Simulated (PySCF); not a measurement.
# NBrO (nitrosyl bromide) at 6 levels

Wanted: a comparison of 6 runs (B2PLYP/def2-TZVP, r2SCAN/def2-TZVP, wB97M-V/def2-TZVP, wB97X/def2-TZVP, SCS-MP2/def2-TZVP, CCSD(T)/def2-TZVP) of NBrO (nitrosyl bromide). The job is set up through a Python script.

Program for the calculation: PySCF 2.14.0.

2 further runs of the same task are left out: 2 that didn't finish.

## (1) The system as given

The species is NBrO (3 atoms), meant as a singlet with charge 0. As SMILES, `O=NBr`. The N2–Br3 distance was set to 2.975 Å, away from the relaxed value. At this shape a bond of the SMILES string is far longer than usual.

Bond lengths: O1–N2 1.157 Å. A long bond or contact: N2–Br3 2.975 Å.

## (2) A single-point energy at B2PLYP/def2-TZVP (run 1)

input.py reads:

```python
from pyscf import gto, dft, mp

molecule = gto.M(
    atom=[
    ('O', (1.336326, -1.539879, 0.569747)),
    ('N', (0.320846, -1.483419, 0.017417)),
    ('Br', (-0.865960, 1.220600, -0.345330)),
],
    basis='def2-tzvp',
    spin=0,
    verbose=3,
    max_memory=1860,
)

mf = dft.RKS(molecule, xc='0.53*HF + 0.47*B88, 0.73*LYP')
mf.conv_tol = 1e-10
mf.grids.level = 5
mf.kernel()
if not mf.converged:
    mf = mf.newton().run(mf.mo_coeff, mf.mo_occ)

pt = mp.MP2(mf, frozen=11).run()
e_final = mf.e_tot + 0.27 * pt.e_corr
print('PT2 part  %.8f' % (0.27 * pt.e_corr))
print('Final energy', e_final)
```

Run with:

```bash
$ OMP_NUM_THREADS=1 python input.py
```

Log:

```text
converged SCF energy = -2703.35193573163
E(RMP2) = -2704.29709210653  E_corr = -0.945156374900764
E(SCS-RMP2) = -2704.26496130321  E_corr = -0.913025571580331
PT2 part  -0.25519222
Final energy -2703.607127952856
```

It took 17 s on 1 thread of Arm Neoverse V2, shared host; peak memory 0.57 GiB.

## (3) A single-point energy at r2SCAN/def2-TZVP (run 2)

run.py reads:

```python
from pyscf import gto, dft

mol = gto.Mole()
mol.atom = '''
O      1.336326    -1.539879     0.569747
N      0.320846    -1.483419     0.017417
Br    -0.865960     1.220600    -0.345330
'''
mol.basis = 'def2-tzvp'
mol.verbose = 3
mol.max_memory = 1860
mol.build()

ks = dft.RKS(mol)
ks.xc = 'r2scan'
ks.grids.level = 5
ks.conv_tol = 1e-10
ks.kernel()
if not ks.converged:
    ks = ks.newton().run(ks.mo_coeff, ks.mo_occ)

etot = ks.e_tot
print('E = %.10f Eh' % etot)
```

Run with:

```bash
$ OMP_NUM_THREADS=1 python run.py
```

Log:

```text
converged SCF energy = -2703.99858430202
E = -2703.9985843020 Eh
```

Run time: 44 s. Hardware: 1 thread of Arm Neoverse V2, shared host; peak memory 0.6 GiB.

Run 3 isn't shown in full; the table further down has it.

## (4) The energy at wB97X/def2-TZVP (run 4)

run.py reads:

```python
from pyscf import gto, dft

mol = gto.M(
    atom='''
O      1.336326    -1.539879     0.569747
N      0.320846    -1.483419     0.017417
Br    -0.865960     1.220600    -0.345330
''',
    basis='def2-tzvp',
    verbose=3,
    max_memory=1860,
)

mf = dft.RKS(mol)
mf.xc = 'wb97x'
mf.grids.level = 5
mf.conv_tol = 1e-10
mf.kernel()
if not mf.converged:
    mf = mf.newton().run(mf.mo_coeff, mf.mo_occ)

etot = mf.e_tot
print(f'total energy: {etot:.8f} hartree')
```

Run with:

```bash
$ OMP_NUM_THREADS=1 python run.py
```

Log:

```text
converged SCF energy = -2704.04099160376
total energy: -2704.04099160 hartree
```

Run time: 32 s. Hardware: 1 thread of Arm Neoverse V2, shared host; peak memory 0.57 GiB.

Run 5 isn't shown in full; the table further down has it.

## (5) The energy at CCSD(T)/def2-TZVP (run 6)

job.py reads:

```python
from pyscf import gto, scf, cc

mol = gto.Mole()
mol.atom = '''
O    1.336326  -1.539879   0.569747
N    0.320846  -1.483419   0.017417
Br  -0.865960   1.220600  -0.345330
'''
mol.max_memory = 1860
mol.basis = 'def2-tzvp'
mol.verbose = 3
mol.build()

mf = scf.RHF(mol)
mf.conv_tol = 1e-10
mf.kernel()
if not mf.converged:
    mf = mf.newton().run(mf.mo_coeff, mf.mo_occ)

mycc = cc.CCSD(mf, frozen=11)
mycc.kernel()
e_t = mycc.ccsd_t()
e_final = mycc.e_tot + e_t
print(f'total energy: {e_final:.8f} hartree')
```

Run with:

```bash
$ OMP_NUM_THREADS=1 python job.py
```

Log:

```text
converged SCF energy = -2701.61416098909
E(CCSD) = -2702.343311777211  E_corr = -0.7291507881179273
CCSD(T) correction = -0.0509311410920863
total energy: -2702.39424292 hartree
```

Wall time 2.3 min (1 thread of Arm Neoverse V2, shared host); peak memory 0.81 GiB.

## (6) Overview of the runs

```tsv
run	level	frozen core orbitals	nlc grid	energy (Eh)	dipole moment (D) of the reference	HOMO energy (eV)	LUMO energy (eV)	wall time
1	B2PLYP/def2-TZVP	11	–	-2703.607128	5.52	-8.35	-4.17	17 s
2	r2SCAN/def2-TZVP	–	–	-2703.998584	4.62	-6.57	-6.13	44 s
3	wB97M-V/def2-TZVP	–	1	-2703.875165	5.71	-9.44	-3.31	71 s
4	wB97X/def2-TZVP	–	–	-2704.040992	5.74	-9.55	-3.39	32 s
5	SCS-MP2/def2-TZVP	11	–	-2702.327962	7.23	-9.37	-2.25	3.6 s
6	CCSD(T)/def2-TZVP	11	–	-2702.394243	7.23	-9.37	-2.25	2.3 min
```

## (7) What came out

```
                                           quantity           value
                                run 6: total energy  -2702.39424 Eh
        run 6: dipole moment (Hartree–Fock density)          7.23 D
         run 6: HOMO energy (Hartree–Fock orbitals)        -9.37 eV
         run 6: LUMO energy (Hartree–Fock orbitals)        -2.25 eV
       run 6: HOMO–LUMO gap (Hartree–Fock orbitals)         7.12 eV
run 6: correlation energy (11 core orbitals frozen)      -780.1 mEh
                              run 6: (T) correction      -50.93 mEh
                               run 6: T1 diagnostic           0.036
```

What this shows: Over runs 1, 2, 3, 4 the dipole moment (its size) runs from 4.62 D (r2SCAN/def2-TZVP) to 5.74 D (wB97X/def2-TZVP). Over runs 1, 2, 3, 4 the HOMO–LUMO gap runs from 0.44 eV (r2SCAN/def2-TZVP) to 6.16 eV (wB97X/def2-TZVP). Totals of different functionals can't be ranked against each other. In run 6 the T1 diagnostic is large, so a single reference may not serve. All runs together took 5 min, the longest 2.3 min.
